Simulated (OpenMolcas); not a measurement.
**C8H18O (di-tert-butyl ether): a chain of runs**

Aim: a single-point energy (HF/ANO-S-MB), then the energy (CASSCF(10,10)/ANO-S-VDZ), then the energy (CASPT2(10,10)/ANO-S-VDZ) of C8H18O (di-tert-butyl ether). 

The results are computed with OpenMolcas 26.06.

**1. The molecule**

C8H18O: 27 atoms, total charge 0, spin state singlet. As SMILES, `CC(C)(C)OC(C)(C)C`. The coordinates come from a GFN2-xTB relaxation. This is one conformer, not always the lowest.

Some bond lengths: C1–C2 1.537 Å, C2–C3 1.538 Å, C2–C4 1.532 Å, C2–O5 1.426 Å, O5–C6 1.426 Å, C6–C7 1.537 Å, C6–C8 1.538 Å, C6–C9 1.532 Å, C1–H10 1.087 Å, C1–H11 1.086 Å, C1–H12 1.086 Å, C3–H13 1.086 Å, C3–H14 1.087 Å, C3–H15 1.087 Å, C4–H16 1.087 Å, C4–H17 1.087 Å. Some angles: C1–C2–C3 108.4°, C1–C2–C4 108.6°, C1–C2–O5 102.4°, C3–C2–C4 109.9°, C3–C2–O5 111.9°, C4–C2–O5 115.1°, C2–O5–C6 126.5°, O5–C6–C7 102.4°, O5–C6–C8 111.9°, O5–C6–C9 115.2°.

**2. The energy at HF/ANO-S-MB (run 1)**

File input.xyz:

```xyz
27

C     -0.438050    -1.247720    -2.235330
C     -0.156500    -1.035370    -0.739380
C      1.038330    -1.917430    -0.339080
C     -1.399400    -1.449060     0.054810
O      0.164490     0.353010    -0.682770
C      0.217170     1.164530     0.488460
C      0.976310     2.406610    -0.005050
C     -1.184620     1.601800     0.947280
C      0.985800     0.559350     1.666940
H     -1.266730    -0.617190    -2.545560
H     -0.684160    -2.286070    -2.438110
H      0.438150    -0.967150    -2.812760
H      1.157730    -1.976520     0.738220
H      0.890940    -2.925100    -0.719790
H      1.949830    -1.512870    -0.772240
H     -2.249110    -0.829850    -0.220050
H     -1.236990    -1.375980     1.126640
H     -1.636640    -2.484520    -0.178380
H      0.437240     2.855290    -0.834630
H      1.963030     2.117390    -0.356730
H      1.080640     3.137190     0.792110
H     -1.784720     1.866520     0.080280
H     -1.693780     0.819260     1.501380
H     -1.101480     2.474000     1.591060
H      1.978480     0.246460     1.353560
H      0.463480    -0.291020     2.096560
H      1.090560     1.314440     2.442560
```

File step1.input:

```
&GATEWAY
 COORD = input.xyz
 BASIS = ANO-S-MB
 GROUP = NoSym

&SEWARD

&SCF
 PRORBITALS = 1 1
```

Launch:

```sh
export MOLCAS_MEM=1860
pymolcas step1.input > step1.log
```

What it wrote:

```text
--- Start Module: gateway ---
[...]
--- Stop Module: gateway /rc=_RC_ALL_IS_WELL_ ---
--- Start Module: seward ---
[...]
      Basis functions           63
--- Stop Module: seward /rc=_RC_ALL_IS_WELL_ ---
[...]
--- Start Module: scf ---
[...]
       Convergence after  10 Iterations
[...]
::    Total SCF energy                               -387.5175145640
[...]
      Total spin, S                                     0.0000000000
[...]
      Total electronic charge=   74.000000
      Total            charge=   -0.000000
[...]
      Dipole Moment (debye):
      Origin of the operator (angstrom)=    0.0222    0.0476   -0.0923
                   X= -2.1186E-01               Y= -4.5618E-01               Z=  8.8068E-01           Total=  1.0142E+00
      Quadrupole Moment (debye*angstrom):
[...]
--- Stop Module: scf /rc=_RC_ALL_IS_WELL_ ---
[...]
```

Run time: 9.6 s. Hardware: 1 thread of Arm Neoverse V2, shared host; peak memory 0.4 GiB.

**3. The energy at CASSCF(10,10)/ANO-S-VDZ (RICD fitting) (run 2)**

input.xyz is that of step 2.

File step2.input:

```
* C8H18O CASSCF
&GATEWAY
Coord = input.xyz
Basis = ANO-S-MB
Group = NoSym
&SEWARD
&RASSCF
FileOrb = $CurrDir/step1.ScfOrb
Spin = 1
Nactel = 10 0 0
Inactive = 32
Ras2 = 10
OrbListing = Nothing
>>> COPY $Project.RunFile RUNFIL1
>>> COPY $Project.RasOrb INPORB
&GATEWAY
Coord = input.xyz
Basis = ANO-S-VDZ
Group = NoSym
RICD
&SEWARD
>>> COPY $Project.RunFile RUNFIL2
&EXPBAS
&RASSCF
FileOrb = $Project.ExpOrb
Spin = 1
Nactel = 10 0 0
Inactive = 32
Ras2 = 10
OrbListing = Nothing
```

Launch:

```sh
export MOLCAS_MEM=1860
pymolcas step2.input > step2.log
```

What it wrote:

```text
--- Start Module: gateway ---
[...]
--- Stop Module: gateway /rc=_RC_ALL_IS_WELL_ ---
[...]
      Basis functions           63
[...]
      Number of active orbitals                 10
[...]
      Spin quantum number                      0.0
[...]
      Active orbitals                           10
[...]
      Number of CSFs                         19404
[...]
      Number of root(s) required                 1
[...]
      Convergence after 25 iterations
[...]
      printout of CI-coefficients larger than  0.05 for root  1
      energy=    -387.612765
      conf/sym  1111111111     Coeff  Weight
             1  2222200000   0.97254 0.94583
           102  2220220000  -0.06434 0.00414
           148  u22d2ud000   0.07332 0.00538
           167  2202200200  -0.05593 0.00313
           239  0222202000  -0.06911 0.00478
      Natural orbitals and occupation numbers for root  1
      sym 1:   1.969207   1.982257   1.978509   1.975122   1.984112   0.029577   0.024876   0.019991   0.017800   0.018550
      ************************************************************************************************************************
      *                                                    Final results                                                     *
[...]
::    RASSCF root number  1 Total energy:   -387.61276505
[...]
      Basis functions          117
[...]
--- Start Module: expbas ---
[...]
--- Stop Module: expbas /rc=_RC_ALL_IS_WELL_ ---
--- Start Module: rasscf ---
[...]
      Convergence after 16 iterations
[...]
      Natural orbitals and occupation numbers for root  1
      sym 1:   1.970605   1.980757   1.977491   1.973093   1.982108   0.030074   0.025850   0.021217   0.019222   0.019583
      ************************************************************************************************************************
      *                                                    Final results                                                     *
[...]
::    RASSCF root number  1 Total energy:   -388.26425057
[...]
      Total electronic charge=   74.000000
      Total            charge=   -0.000000
[...]
      Dipole Moment (debye):
      Origin of the operator (angstrom)=    0.0222    0.0476   -0.0923
                   X= -4.0628E-01               Y= -7.2882E-01               Z=  1.4298E+00           Total=  1.6554E+00
      Quadrupole Moment (debye*angstrom):
[...]
--- Stop Module: rasscf /rc=_RC_ALL_IS_WELL_ ---
[...]
```

It took 27 s on 1 thread of Arm Neoverse V2, shared host; peak memory 0.4 GiB.

**4. A single-point energy at CASPT2(10,10)/ANO-S-VDZ (RICD fitting, ipea shift 0.25 Eh, pt2 variant SS) (run 3)**

input.xyz is that of step 3.

File step3.input:

```
* C8H18O CASPT2

&GATEWAY
 Coord
 input.xyz
 Basis
 ANO-S-VDZ
 Group
 NoSym
 RICD

&SEWARD

&RASSCF
 FileOrb
 $CurrDir/step2.RasOrb
 Spin
 1
 Nactel
 10 0 0
 Inactive
 32
 Ras2
 10
 OrbListing
 Nothing

&CASPT2
 Imaginary
 0.2
```

Launch:

```sh
export MOLCAS_MEM=1860
pymolcas step3.input > step3.log
```

What it wrote:

```text
--- Start Module: gateway ---
[...]
--- Stop Module: gateway /rc=_RC_ALL_IS_WELL_ ---
[...]
      Basis functions          117
[...]
--- Start Module: rasscf ---
[...]
      Number of active orbitals                 10
[...]
      Spin quantum number                      0.0
[...]
      Active orbitals                           10
[...]
      Number of CSFs                         19404
[...]
      Number of root(s) required                 1
[...]
      Convergence after  5 iterations
[...]
      printout of CI-coefficients larger than  0.05 for root  1
      energy=    -388.264251
      conf/sym  1111111111     Coeff  Weight
             1  2222200000  -0.97128 0.94339
           102  2220220000   0.06920 0.00479
           148  u22d2ud000  -0.07105 0.00505
           167  2202200200   0.06342 0.00402
           216  2022200020   0.06525 0.00426
           239  0222202000   0.06507 0.00423
      Natural orbitals and occupation numbers for root  1
      sym 1:   1.970607   1.980757   1.977493   1.973097   1.982109   0.030072   0.025848   0.021215   0.019222   0.019581
      ************************************************************************************************************************
      *                                                    Final results                                                     *
[...]
::    RASSCF root number  1 Total energy:   -388.26425057
[...]
      Total electronic charge=   74.000000
      Total            charge=   -0.000000
[...]
      Dipole Moment (debye):
      Origin of the operator (angstrom)=    0.0222    0.0476   -0.0923
                   X= -4.0616E-01               Y= -7.2882E-01               Z=  1.4297E+00           Total=  1.6554E+00
      Quadrupole Moment (debye*angstrom):
[...]
--- Stop Module: rasscf /rc=_RC_ALL_IS_WELL_ ---
[...]
--- Start Module: caspt2 ---
[...]
      E2 (Variational):          -0.6942922599
      Total energy:            -388.9585428291
[...]
      Reference weight:           0.79029
[...]
::    CASPT2 Root  1     Total energy:   -388.95854283
[...]
--- Stop Module: caspt2 /rc=_RC_ALL_IS_WELL_ ---
[...]
```

Wall time 23 s (1 thread of Arm Neoverse V2, shared host); peak memory 0.081 GiB.

**5. Outcome**

```
                                                      quantity          value
                              run 1, HF/ANO-S-MB: total energy  -387.51751 Eh
                             run 1, HF/ANO-S-MB: dipole moment         1.01 D
                               run 1, HF/ANO-S-MB: HOMO energy      -12.77 eV
                               run 1, HF/ANO-S-MB: LUMO energy        8.49 eV
                             run 1, HF/ANO-S-MB: HOMO–LUMO gap       21.26 eV
                  run 2, CASSCF(10,10)/ANO-S-VDZ: total energy  -388.26425 Eh
run 2, CASSCF(10,10)/ANO-S-VDZ: dipole moment (CASSCF density)         1.66 D
                  run 3, CASPT2(10,10)/ANO-S-VDZ: total energy  -388.95854 Eh
run 3, CASPT2(10,10)/ANO-S-VDZ: dipole moment (CASSCF density)         1.66 D
```
